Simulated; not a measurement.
# Si2Sn3: one candidate of a structure search, part 3 of 3

The task: take a trial cell of Si2Sn3 to zero force and stress.

DFT PBE, scalar-relativistic, plane waves, PAW. The steps go on from the part before.

## 4. Final relaxation

The end of the coarse run is made exact in the group found at a tolerance of 0.06 Å and reduced to its primitive cell.

Contents of input.yaml:

```yaml
crystal:
  lattice:
    - [1.892344817, 1.0925457895, 9.736288879]
    - [-1.892344817, 1.0925457895, 9.736288879]
    - [0.0, -2.1850915789, 9.736288879]
  atoms:
    - { symbol: Si, position: [0.1837906069, 0.1837906069, 0.1837906069] }
    - { symbol: Si, position: [0.8162093931, 0.8162093931, 0.8162093931] }
    - { symbol: Sn, position: [0.4148403918, 0.4148403918, 0.4148403918] }
    - { symbol: Sn, position: [0.0, 0.0, 0.0] }
    - { symbol: Sn, position: [0.5851596082, 0.5851596082, 0.5851596082] }
basis:
  ecutwfc: 420
kpoints:
  mp_grid: { grid: [12, 12, 12] }
hamiltonian:
  xc: pbe
scf:
  occupations: { method: gaussian, width: 0.1 }
output:
  forces: true
  stress: true
  eigenvalues: true
  write_density: true
  write_potential: true
  elf: true
  volumetric_format: npy
relax:
  adjacent_minimum: "off"
  f_tol: 0.01
  max_steps: 80
  cell: { stress_tol: 0.05 }
```

Run with:

```
dft run input.yaml --threads 1 --pin off --max-ram 2560MiB --backend cpu --events-out ev --progress --plain --runs-dir out
```

Log:

```text
Warning: RAYON_NUM_THREADS=1 ignored (pool sized by the plan → 1); use --threads N
basis.fft_grid_basis auto: the FFT boxes are laid along the combinations [[1, -1, 0], [0, 1, 0], [0, -1, 1]] of the cell's own vectors, 3.785, 9.978 and 3.785 Å long. The dense box has 27×72×27 points. Along the cell's own vectors, as sized, it would have 72×72×72, 7.11 times as many. Of the 12 symmetry operations that the crystal satisfies within crystal.symmetry.tolerance (time reversal apart; of a slab, those that keep its plane) the dense box along the cell's own vectors carries 12, and the one as laid loses 8 of those. basis.fft_grid_basis: typed keeps the cell's own vectors: state it where this run's energies or levels are differenced outside the engine with another run's, or held beside a run that keeps those vectors. Those combinations have planes normal to reciprocal vector 3, as the cell's own vectors have. Each planar average written beside output.write_density, output.write_potential has a row for each plane of the box: 27. The volumetric files lie along those combinations, not along the cell's own vectors: a cube or XSF file states them, and fields.json those of NumPy files.
Engine: dft, x86_64-unknown-linux-gnu
Pseudopotentials: kind: paw
Pseudopotential: Si, paw, valence charge 4, recommended cutoff 420 eV (normal), Si.paw
Pseudopotential: Sn, paw, valence charge 14, recommended cutoff 420 eV (normal), Sn.paw
Functional definition: PBE
  parameter kappa = 0.804
  parameter beta = 0.06672455060314922
  exchange = pbe_x(kappa = kappa, mu = beta*pi^2/3)
  correlation = pbe_c(beta = beta)
Crystal: 5 atoms, lattice volume = 120.777 Å³
Basis set: ecut = 420 eV, 2343 PW (Γ), FFT grids on a1−a2, a2, −a2+a3, exchange–correlation on 54×144×54 points (8 copies of the dense FFT grid, shifted against one another)
Bands: 30, of which v1, the nominal top of the filled ones, is band 25 counted from 1 (24 counted from 0)
Symmetry: 12 space group operations
Space group: R-3m (ITA 166), of the structure as read, at distance tolerance 4.9e-5 Å
k-points: 189 of 1728
Non-local potential: Si, projectors of the file, l = 0: 2, l = 1: 2, l = 2: 2
Non-local potential: Sn, projectors of the file, l = 0: 2, l = 1: 2, l = 2: 2, l = 3: 2
PAW form: soft (Blöchl's): semilocal exchange-correlation on the pseudo side does not see the compensation charge
PAW one-centre angular grid: Si, 110 points (default); XC on 64 Gauss nodes
PAW one-centre angular grid: Sn, 590 points (default); XC on 64 Gauss nodes
Initial density: superposition of atomic densities (neutral atoms: chi_scale 0, normalization atom), corrected by the library's trained network
Initial wavefunctions: pseudopotential atomic-orbital guess
Functional: x = pbe(κ = 0.804, μ = 0.2195149727645171), c = pbe(β = 0.06672455060314922)
SCF iter   1: F=—  HF=-19343.298885 eV  |F-HF|=—  |Δ(HF+E_count)|=         —  Δρ=1.57e-3  dr2=2.86e-3  ethr=1.77e-3  ⟨swp⟩=6.9  Hψ=26278  notcnv=0
preconditioner: auto → Kerker (q_TF=auto, 2.355 Å⁻¹)  [metal: Δε(μ)=0.017 eV  Ē_g=16.703 eV  σ=0.100 eV  W_gap=0.10  n_scr=30 (ndim 8)  ℏωp=23.9 eV  f_vac=0.000  D(μ)=2.07/eV (n_scr^D=4)]
SCF iter   2: F=—  HF=-19343.297373 eV  |F-HF|=—  |Δ(HF+E_count)|=   1.51e-3  Δρ=1.07e-3  dr2=1.05e-3  ethr=5.72e-6  ⟨swp⟩=2.1  Hψ=11598  notcnv=0
SCF iter   3: F=—  HF=-19343.297465 eV  |F-HF|=—  |Δ(HF+E_count)|=   9.20e-5  Δρ=5.32e-4  dr2=2.97e-4  ethr=2.10e-6  ⟨swp⟩=2.0  Hψ=10075  notcnv=0
SCF iter   4: F=—  HF=-19343.297525 eV  |F-HF|=—  |Δ(HF+E_count)|=   5.96e-5  Δρ=1.34e-4  dr2=1.52e-5  ethr=5.94e-7  ⟨swp⟩=2.2  Hψ=8218  notcnv=0
SCF iter   5: F=—  HF=-19343.297498 eV  |F-HF|=—  |Δ(HF+E_count)|=   2.67e-5  Δρ=1.67e-5  dr2=5.31e-7  ethr=3.05e-8  ⟨swp⟩=2.0  Hψ=10186  notcnv=0
SCF iter   6: F=—  HF=-19343.297498 eV  |F-HF|=—  |Δ(HF+E_count)|=   6.87e-8  Δρ=9.11e-6  dr2=1.28e-7  ethr=2.00e-10  ⟨swp⟩=12.2  Hψ=46457  notcnv=0
SCF iter   7: F=-19343.297498 eV  HF=-19343.297498 eV  |F-HF|=4.36e-8  |Δ(HF+E_count)|=   1.05e-8  Δρ=6.00e-6  dr2=3.93e-8  ethr=2.00e-10  ⟨swp⟩=8.2  Hψ=33400  notcnv=0
SCF 1 converged in 7 iterations: F = -19343.297498 eV  dr2 = 3.93e-8
relax step   1: F+E_penalty+E_count = -19343.29749782 eV  Δ(F+E_penalty+E_count) = +0.000e0 eV  max|allowed force component| = 1.270e-1 eV/Å  Δτ_max = 0.0000 Å  P = +0.046 GPa  Ω = 120.777 Å³  (7 SCF iters, dr2 threshold 1.00e-7 eV, accepted)
Crystal: 5 atoms, lattice volume = 120.250 Å³
Initial density: handed on by an earlier stage of this run
Initial wavefunctions: those handed on with the density
iter 1 solved again at ethr=7.71e-7 eV; its pass at ethr=3.10e-3 eV (dr2=3.86e-4 eV) is discarded
SCF iter   1: F=—  HF=-19343.300256 eV  |F-HF|=—  |Δ(HF+E_count)|=         —  Δρ=6.16e-4  dr2=4.35e-4  ethr=7.71e-7  ⟨swp⟩=3.0  Hψ=32858  notcnv=0
preconditioner: auto → Kerker (q_TF=auto, 2.357 Å⁻¹)  [metal: Δε(μ)=0.003 eV  Ē_g=16.712 eV  σ=0.100 eV  W_gap=0.02  n_scr=30 (ndim 8)  ℏωp=23.9 eV  f_vac=0.000  D(μ)=2.11/eV (n_scr^D=4)]
SCF iter   2: F=—  HF=-19343.300209 eV  |F-HF|=—  |Δ(HF+E_count)|=   4.71e-5  Δρ=3.83e-4  dr2=1.97e-4  ethr=7.71e-7  ⟨swp⟩=1.0  Hψ=5670  notcnv=0
SCF iter   3: F=—  HF=-19343.300188 eV  |F-HF|=—  |Δ(HF+E_count)|=   2.11e-5  Δρ=4.78e-5  dr2=6.59e-6  ethr=3.93e-7  ⟨swp⟩=2.0  Hψ=6825  notcnv=0
SCF iter   4: F=—  HF=-19343.300187 eV  |F-HF|=—  |Δ(HF+E_count)|=   2.34e-7  Δρ=2.52e-5  dr2=2.01e-6  ethr=1.32e-8  ⟨swp⟩=2.9  Hψ=10832  notcnv=0
SCF iter   5: F=-19343.300187 eV  HF=-19343.300187 eV  |F-HF|=8.81e-8  |Δ(HF+E_count)|=   5.53e-8  Δρ=5.80e-6  dr2=1.30e-7  ethr=1.00e-9  ⟨swp⟩=9.8  Hψ=40613  notcnv=0
SCF 2 converged in 5 iterations: F = -19343.300187 eV  dr2 = 1.30e-7
relax step   2: F+E_penalty+E_count = -19343.30018725 eV  Δ(F+E_penalty+E_count) = -2.689e-3 eV  max|allowed force component| = 3.553e-2 eV/Å  Δτ_max = 0.0242 Å  P = +0.125 GPa  Ω = 120.250 Å³  energy of the carried Pulay correction = +9.785e-5 eV  (5 SCF iters, dr2 threshold 5.00e-7 eV, accepted)
Crystal: 5 atoms, lattice volume = 120.561 Å³
iter 1 solved again at ethr=2.02e-7 eV; its pass at ethr=3.10e-3 eV (dr2=1.01e-4 eV) is discarded
SCF iter   1: F=—  HF=-19343.300655 eV  |F-HF|=—  |Δ(HF+E_count)|=         —  Δρ=2.04e-4  dr2=1.11e-4  ethr=2.02e-7  ⟨swp⟩=3.0  Hψ=31574  notcnv=0
preconditioner: auto → Kerker (q_TF=auto, 2.356 Å⁻¹)  [metal: Δε(μ)=0.009 eV  Ē_g=16.708 eV  σ=0.100 eV  W_gap=0.05  n_scr=30 (ndim 8)  ℏωp=23.9 eV  f_vac=0.000  D(μ)=2.09/eV (n_scr^D=4)]
SCF iter   2: F=—  HF=-19343.300642 eV  |F-HF|=—  |Δ(HF+E_count)|=   1.32e-5  Δρ=1.25e-4  dr2=4.38e-5  ethr=2.02e-7  ⟨swp⟩=1.0  Hψ=5672  notcnv=0
SCF iter   3: F=—  HF=-19343.300617 eV  |F-HF|=—  |Δ(HF+E_count)|=   2.55e-5  Δρ=1.47e-5  dr2=4.15e-7  ethr=8.76e-8  ⟨swp⟩=2.0  Hψ=7020  notcnv=0
SCF iter   4: F=—  HF=-19343.300617 eV  |F-HF|=—  |Δ(HF+E_count)|=   1.22e-9  Δρ=6.84e-6  dr2=1.18e-7  ethr=1.72e-10  ⟨swp⟩=11.7  Hψ=45176  notcnv=0
SCF iter   5: F=-19343.300617 eV  HF=-19343.300617 eV  |F-HF|=8.50e-9  |Δ(HF+E_count)|=   8.55e-9  Δρ=1.56e-6  dr2=1.36e-8  ethr=1.72e-10  ⟨swp⟩=8.0  Hψ=33072  notcnv=0
SCF 3 converged in 5 iterations: F = -19343.300617 eV  dr2 = 1.36e-8
relax step   3: F+E_penalty+E_count = -19343.30061678 eV  Δ(F+E_penalty+E_count) = -4.295e-4 eV  max|allowed force component| = 2.014e-2 eV/Å  Δτ_max = 0.0064 Å  P = -0.008 GPa  Ω = 120.561 Å³  energy of the carried Pulay correction = +4.011e-5 eV  (5 SCF iters, dr2 threshold 8.61e-8 eV, accepted)
Crystal: 5 atoms, lattice volume = 120.514 Å³
iter 1 solved again at ethr=5.33e-8 eV; its pass at ethr=3.10e-3 eV (dr2=2.67e-5 eV) is discarded
SCF iter   1: F=—  HF=-19343.300749 eV  |F-HF|=—  |Δ(HF+E_count)|=         —  Δρ=1.23e-4  dr2=2.93e-5  ethr=5.33e-8  ⟨swp⟩=2.9  Hψ=31108  notcnv=0
preconditioner: auto → Kerker (q_TF=auto, 2.356 Å⁻¹)  [metal: Δε(μ)=0.005 eV  Ē_g=16.708 eV  σ=0.100 eV  W_gap=0.03  n_scr=30 (ndim 8)  ℏωp=23.9 eV  f_vac=0.000  D(μ)=2.06/eV (n_scr^D=4)]
SCF iter   2: F=—  HF=-19343.300734 eV  |F-HF|=—  |Δ(HF+E_count)|=   1.49e-5  Δρ=7.47e-5  dr2=1.14e-5  ethr=5.33e-8  ⟨swp⟩=1.0  Hψ=5670  notcnv=0
SCF iter   3: F=—  HF=-19343.300728 eV  |F-HF|=—  |Δ(HF+E_count)|=   6.71e-6  Δρ=9.43e-6  dr2=3.65e-7  ethr=2.29e-8  ⟨swp⟩=2.0  Hψ=7120  notcnv=0
SCF iter   4: F=—  HF=-19343.300728 eV  |F-HF|=—  |Δ(HF+E_count)|=   2.63e-8  Δρ=4.47e-6  dr2=7.80e-8  ethr=7.30e-10  ⟨swp⟩=2.8  Hψ=10529  notcnv=0
SCF iter   5: F=-19343.300728 eV  HF=-19343.300728 eV  |F-HF|=1.98e-9  |Δ(HF+E_count)|=   1.39e-9  Δρ=9.81e-7  dr2=3.38e-9  ethr=5.07e-11  ⟨swp⟩=8.5  Hψ=34335  notcnv=0
SCF 4 converged in 5 iterations: F = -19343.300728 eV  dr2 = 3.38e-9
relax step   4: F+E_penalty+E_count = -19343.30072760 eV  Δ(F+E_penalty+E_count) = -1.108e-4 eV  max|allowed force component| = 4.165e-3 eV/Å  Δτ_max = 0.0025 Å  P = -0.010 GPa  Ω = 120.514 Å³  energy of the carried Pulay correction = +4.875e-5 eV  (5 SCF iters, dr2 threshold 2.53e-8 eV, accepted)
Initial wavefunctions: pseudopotential atomic-orbital guess (no wavefunctions were taken with the density)
iter 1 solved again at ethr=6.46e-7 eV; its pass at ethr=3.10e-3 eV (dr2=3.23e-4 eV) is discarded
SCF iter   1: F=—  HF=-19343.300693 eV  |F-HF|=—  |Δ(HF+E_count)|=         —  Δρ=3.04e-6  dr2=1.16e-8  ethr=6.46e-7  ⟨swp⟩=3.0  Hψ=39328  notcnv=0
eigensolver tolerance schedule: the retry pair's looser diagonalisation over-reported the residual by 27818.12 of it (diagonalisation noise at an unbounded share of the residual, at the tolerance the schedule requests for it); recorded, not acted on — ethr = c·dr2/N_el stays at c = 1.0e-1
SCF iter   2: F=—  HF=-19343.300680 eV  |F-HF|=—  |Δ(HF+E_count)|=   1.34e-5  Δρ=2.25e-6  dr2=5.58e-9  ethr=2.32e-11  ⟨swp⟩=4.0  Hψ=15984  notcnv=0
SCF iter   3: F=—  HF=-19343.300680 eV  |F-HF|=—  |Δ(HF+E_count)|=  8.59e-10  Δρ=1.58e-6  dr2=3.36e-9  ethr=1.12e-11  ⟨swp⟩=1.0  Hψ=5670  notcnv=0
SCF iter   4: F=—  HF=-19343.300680 eV  |F-HF|=—  |Δ(HF+E_count)|=  3.27e-10  Δρ=3.23e-7  dr2=4.35e-10  ethr=6.72e-12  ⟨swp⟩=3.0  Hψ=10594  notcnv=0
SCF iter   5: F=—  HF=-19343.300680 eV  |F-HF|=—  |Δ(HF+E_count)|=  4.73e-11  Δρ=3.11e-7  dr2=1.35e-10  ethr=1.00e-12  ⟨swp⟩=3.0  Hψ=10522  notcnv=0
SCF iter   6: F=-19343.300680 eV  HF=-19343.300680 eV  |F-HF|=3.27e-11  |Δ(HF+E_count)|=  1.82e-11  Δρ=1.59e-7  dr2=3.86e-11  ethr=1.00e-12  ⟨swp⟩=6.3  Hψ=25773  notcnv=0
SCF 5 converged in 6 iterations: F = -19343.300680 eV  dr2 = 3.86e-11
relax step   5: F+E_penalty+E_count = -19343.30067972 eV  Δ(F+E_penalty+E_count) = +4.788e-5 eV  max|allowed force component| = 4.171e-3 eV/Å  Δτ_max = 0.0000 Å  P = -0.010 GPa  Ω = 120.514 Å³  stress off target by 2.12e-2 GPa  SCF on the basis re-selected at this cell (its energy is not comparable with the rows above)  (6 SCF iters)
basis re-selected at this cell: Δ(F+E_penalty+E_count) = +4.788e-5 eV, ΔP = -0.000 GPa vs the last step (what re-selecting the basis moved, of the pressure what is left beyond the Pulay correction that the steps carried, after the strain that the cell walked since its last selection, with what the two solves' SCF thresholds leave and, on support functions, any second-order correction that the steps lacked; it is no measure of the basis error at this ecutwfc). This SCF's stress stands 2.12e-2 GPa from its target on what of the cell is left free (relax.cell.stress_tol is 5.00e-2 GPa) and its largest allowed force component is 4.17e-3 eV/Å (relax.f_tol is 1.00e-2 eV/Å): within both
SCF converged after 6 iterations
Free energy (F): -19343.300680 eV
Harris-Foulkes:  -19343.300680 eV  (|F-HF|=3.27e-11)
Internal energy: -19343.290357 eV  (E = F + TS)
E sigma→0 (E₀):  -19343.295518 eV
Entropy (-TS):   -0.010323 eV (-2.065 meV/atom)
Fermi energy:    9.539270 eV
--- Per-component energies (eV) ---
  E_band       = -264.435957
  E_kinetic    = 636.980623
  E_local      = -3205.358224  (includes V_loc(G=0)·N_el)
  E_nonlocal   = -46.472593
  E_hartree    = 1897.830559
  E_xc         = -1258.503820
  E_vxc        = -381.737145  (∫ρ·V_xc dr)
  E_paw        = -13429.762022  (= ΣΔE_a)
  E_vpaw       = -1063.509771  (= ΣTr[D̂ρ^β])
  E_aug_tail   = 0.000012  (compensation charges beyond the density's cutoff)
  E_ewald      = -3938.004892
  E_smearing   = -0.010323  (= −TS)
  E_closure    = -0.000000  (closes the sum)
  Σ components = -19343.300680   (vs F -19343.300680, Δ=0.00e0)
--- Forces (eV/Å), atoms counted from 1 ---
  atom   1  Si     0.00000000     0.00000000     0.00417062
  atom   2  Si    -0.00000000    -0.00000000    -0.00417062
  atom   3  Sn    -0.00000000     0.00000000     0.00194574
  atom   4  Sn     0.00000000     0.00000000     0.00000000
  atom   5  Sn     0.00000000    -0.00000000    -0.00194574
  max |Σ_I F_I| component: 6.94e-18 eV/Å
--- Stress (GPa, compression-positive) ---
       -0.004099      -0.000000      -0.000000
       -0.000000      -0.004099      -0.000000
       -0.000000      -0.000000      -0.021202
  P = ⅓ Tr σ = -0.0098 GPa (-0.098 kbar)
--- Band table (eV; the first three rows and the last of 189) ---
  k-point 0: bands = ["-12.0742", "-12.0742", "-12.0225", "-12.0225", "-12.0103", "-12.0099", "-12.0099", "-11.9848", "-11.9714", "-11.9714", "-11.9408", "-11.9408", "-11.9275", "-11.8647", "-11.8647", "-2.3953", "-0.2834", "0.0049", "4.1250", "4.8928", "9.0863", "9.0863", "11.2928", "11.2928", "11.3609", "11.6031", "12.5671", "12.9975", "12.9975", "13.0364"]
  k-point 1: bands = ["-12.0737", "-12.0730", "-12.0239", "-12.0188", "-12.0160", "-12.0064", "-12.0030", "-11.9827", "-11.9754", "-11.9733", "-11.9407", "-11.9395", "-11.9239", "-11.8679", "-11.8640", "-2.3017", "-0.2069", "0.1215", "4.1514", "5.0148", "8.2748", "8.8230", "10.6842", "11.2946", "11.4495", "11.5643", "12.1669", "12.2491", "12.6330", "13.4024"]
  k-point 2: bands = ["-12.0724", "-12.0704", "-12.0303", "-12.0186", "-12.0085", "-11.9973", "-11.9961", "-11.9822", "-11.9777", "-11.9768", "-11.9418", "-11.9368", "-11.9156", "-11.8762", "-11.8624", "-2.0217", "0.0314", "0.4595", "4.2136", "5.3419", "6.9056", "8.3127", "9.5336", "9.7383", "10.9063", "11.3371", "11.9969", "12.0686", "12.9720", "13.3305"]
  k-point 188: bands = ["-12.0743", "-12.0743", "-12.0225", "-12.0225", "-12.0100", "-12.0100", "-12.0090", "-11.9866", "-11.9710", "-11.9710", "-11.9409", "-11.9409", "-11.9270", "-11.8648", "-11.8648", "-2.3374", "-0.9345", "1.6384", "1.8880", "7.8611", "7.9886", "9.0865", "9.0865", "11.3469", "11.3469", "12.0082", "12.4063", "12.4063", "13.6676", "14.1645"]
--- Relaxed structure (4 steps of the walk, 4 accepted, 1 SCFs on fresh bases) ---
  F+E_penalty+E_count = -19343.30067972 eV   max|allowed force component| = 4.171e-3 eV/Å   (the final SCF, on the basis selected at the relaxed cell)
  cell:  # Å, volume = 120.5144 Å³
    - [1.8904763343348288, 1.0914670205414938, 9.734320690586205]
    - [-1.8904763343348288, 1.0914670205414938, 9.734320690586205]
    - [3.993748673517627e-33, -2.1829340410329974, 9.73432069059181]
  atoms:
    - { symbol: Si, position: [0.18430273243202153, 0.18430273243202153, 0.18430273243202153] }
    - { symbol: Si, position: [0.8156972675679787, 0.8156972675679787, 0.8156972675679786] }
    - { symbol: Sn, position: [0.4142595303922265, 0.4142595303922265, 0.4142595303922265] }
    - { symbol: Sn, position: [3.8553109311669644e-31, 3.847931676960005e-31, -7.703209639880929e-31] }
    - { symbol: Sn, position: [0.5857404696077736, 0.5857404696077736, 0.5857404696077737] }
```

Wall time 9 min (1 thread of Intel Xeon at 2.50GHz (Skylake/Cascade Lake), shared host); peak memory 0.79 GiB.

Step by step:

```csv
step,E - E(step 1) (eV/cell),largest force component (eV/Å),pressure (GPa),volume (Å³)
1,0.0000,0.1270,0.05,120.78
2,-0.0027,0.0355,0.13,120.25
3,-0.0031,0.0201,-0.01,120.56
4,-0.0032,0.0042,-0.01,120.51
5,-0.0032,0.0042,-0.01,120.51
```

Step 1 is the start. Step 5 repeats the geometry before it on a plane-wave basis chosen anew for that cell, so its energy need not be comparable with the rows above.

Lengths and angles in the start's conventional setting:

|  | before | after | change |
| --- | --- | --- | --- |
| a (Å) | 3.785 | 3.781 | -0.1 % |
| b (Å) | 3.785 | 3.781 | -0.1 % |
| c (Å) | 29.209 | 29.203 | 0.0 % |
| volume (Å³/atom) | 24.16 | 24.10 | -0.2 % |
| shortest distance (Å) | 2.403 | 2.414 | +0.4 % |
| space group (0.01 Å) | R-3m | R-3m | same |

The run keeps the 12 symmetry operations of the start, so it could not have lowered the symmetry.

Axes a, b and c in the maps are those of this run's conventional cell (a, b, c = 3.781, 3.781, 29.203 Å).

Density in a lattice plane of the grid's cell (edges 3.78 and 29.20 Å, at 0.000 of the third edge), which holds Si and Sn.

Ten even steps from ' ' (0.04 e/Å³) to '@' (16.56 e/Å³):
```
            
            
            
            
            
            
            
==          
            
            
            
==          
            
            
            
            
            
            
            
@@..      ..
```
Columns run along the first of these edges and rows up along the second, over one cell in 6 and 20 even steps from the bottom left corner. Atoms in the plane (fractional): Si at (1.00, 0.18), Si at (1.00, 0.82), Sn at (1.00, 0.41), Sn at (0.00, 0.00), Sn at (0.00, 0.59).

ELF in the same plane.

Ten even steps from ' ' (0.00) to '@' (0.91):
```
====------==
  ..--==--..
++**##**##**
==##++..++##
::::------::
  ..--==--..
::::------::
  ----..----
----======--
  ..##@@##..
----======--
  ----..----
::::------::
  ..--==--..
::::------::
==##++..++##
++**##**##**
  ..--==--..
====------==
  ..--::--..
```
Columns run along the first of these edges and rows up along the second, over one cell in 6 and 20 even steps from the bottom left corner. Atoms in the plane (fractional): Si at (1.00, 0.18), Si at (1.00, 0.82), Sn at (1.00, 0.41), Sn at (0.00, 0.00), Sn at (0.00, 0.59).

Both are smooth fields of the valence electrons: close to the nuclei they are not physical.

Outside the cores ELF peaks at 0.92 on the Si–Si line, 1.2 Å from Si; 0.78 beside Si, off the lines to its neighbours, 1.0 Å from Si; 0.78 on the Si–Sn line, 1.0 Å from Si.

## 5. Changed: mp_grid.grid [18, 18, 18], occupations.width 0.2

Contents of input.yaml:

```yaml
crystal:
  lattice:
    - [1.8904763343, 1.0914670205, 9.7343206906]
    - [-1.8904763343, 1.0914670205, 9.7343206906]
    - [0.0, -2.182934041, 9.7343206906]
  atoms:
    - { symbol: Si, position: [0.1843027324, 0.1843027324, 0.1843027324] }
    - { symbol: Si, position: [0.8156972676, 0.8156972676, 0.8156972676] }
    - { symbol: Sn, position: [0.4142595304, 0.4142595304, 0.4142595304] }
    - { symbol: Sn, position: [0.0, 0.0, 0.0] }
    - { symbol: Sn, position: [0.5857404696, 0.5857404696, 0.5857404696] }
basis:
  ecutwfc: 420
kpoints:
  mp_grid: { grid: [18, 18, 18] }
hamiltonian:
  xc: pbe
scf:
  occupations: { method: gaussian, width: 0.2 }
output:
  forces: true
  eigenvalues: true
  stress: true
```

Run with:

```
dft run input.yaml --threads 1 --pin off --max-ram 2560MiB --backend cpu --events-out ev --progress --plain --runs-dir out
```

Log, cut to the lines that bear on the results:

```text
Warning: RAYON_NUM_THREADS=1 ignored (pool sized by the plan → 1); use --threads N
[...]
Pseudopotentials: kind: paw
Pseudopotential: Si, paw, valence charge 4, recommended cutoff 420 eV (normal), Si.paw
Pseudopotential: Sn, paw, valence charge 14, recommended cutoff 420 eV (normal), Sn.paw
Functional definition: PBE
[...]
Crystal: 5 atoms, lattice volume = 120.514 Å³
[...]
  atom   2  Si     0.00000000     0.00000000     0.00160287
  atom   3  Sn     0.00000000    -0.00000000    -0.01389124
  atom   4  Sn     0.00000000     0.00000000     0.00000000
  atom   5  Sn    -0.00000000     0.00000000     0.01389124
[...]
--- Stress (GPa, compression-positive) ---
       -0.100178       0.000000       0.000000
        0.000000      -0.100178      -0.000000
       -0.000000      -0.000000       0.161633
  P = ⅓ Tr σ = -0.0129 GPa (-0.129 kbar)
--- Band table (eV; the first three rows and the last of 580) ---
[...]
```

Run time: 4.3 min. Hardware: 1 thread of Intel Xeon at 2.50GHz (Skylake/Cascade Lake), shared host; peak memory 1.5 GiB.

| run | ending | energy change | pressure (GPa) | gap (eV) | force (eV/Å) | cycles | time |
| --- | --- | --- | --- | --- | --- | --- | --- |
| step 4 | converged | 0 | 0.0 | 0.00 | 0.00 | - | 9 min |
| variant | converged | +0.1 meV/atom (σ→0) | 0.0 | 0.00 | 0.01 | 7 | 4.3 min |

Changing the k-point mesh and smearing leaves the energy as it was (+0.1 meV/atom).

## 6. Outcome

What follows sums up all 3 parts. Changes of volume or cell count from the first structure of part 1.

```
                              quantity                                                                        value
symmetry at the end (tolerance 0.05 Å)                                                   space group R-3m (No. 166)
                     conventional cell  a = 3.781 Å, b = 3.781 Å, c = 29.203 Å, α = 90.00°, β = 90.00°, γ = 120.00°
                                volume                                                                24.10 Å³/atom
     energy over the elements, grey Sn                                                                +0.19 eV/atom
                       gap on the mesh                                                                 none (metal)
```

**Reading.** The space group R-3m (No. 166) is kept, and the volume per atom grows by 5.2 % from the first guess. The formation energy is positive, so the separate elements lie lower. No finished test with a distortion of lower symmetry is shown, so the end may be a saddle point.
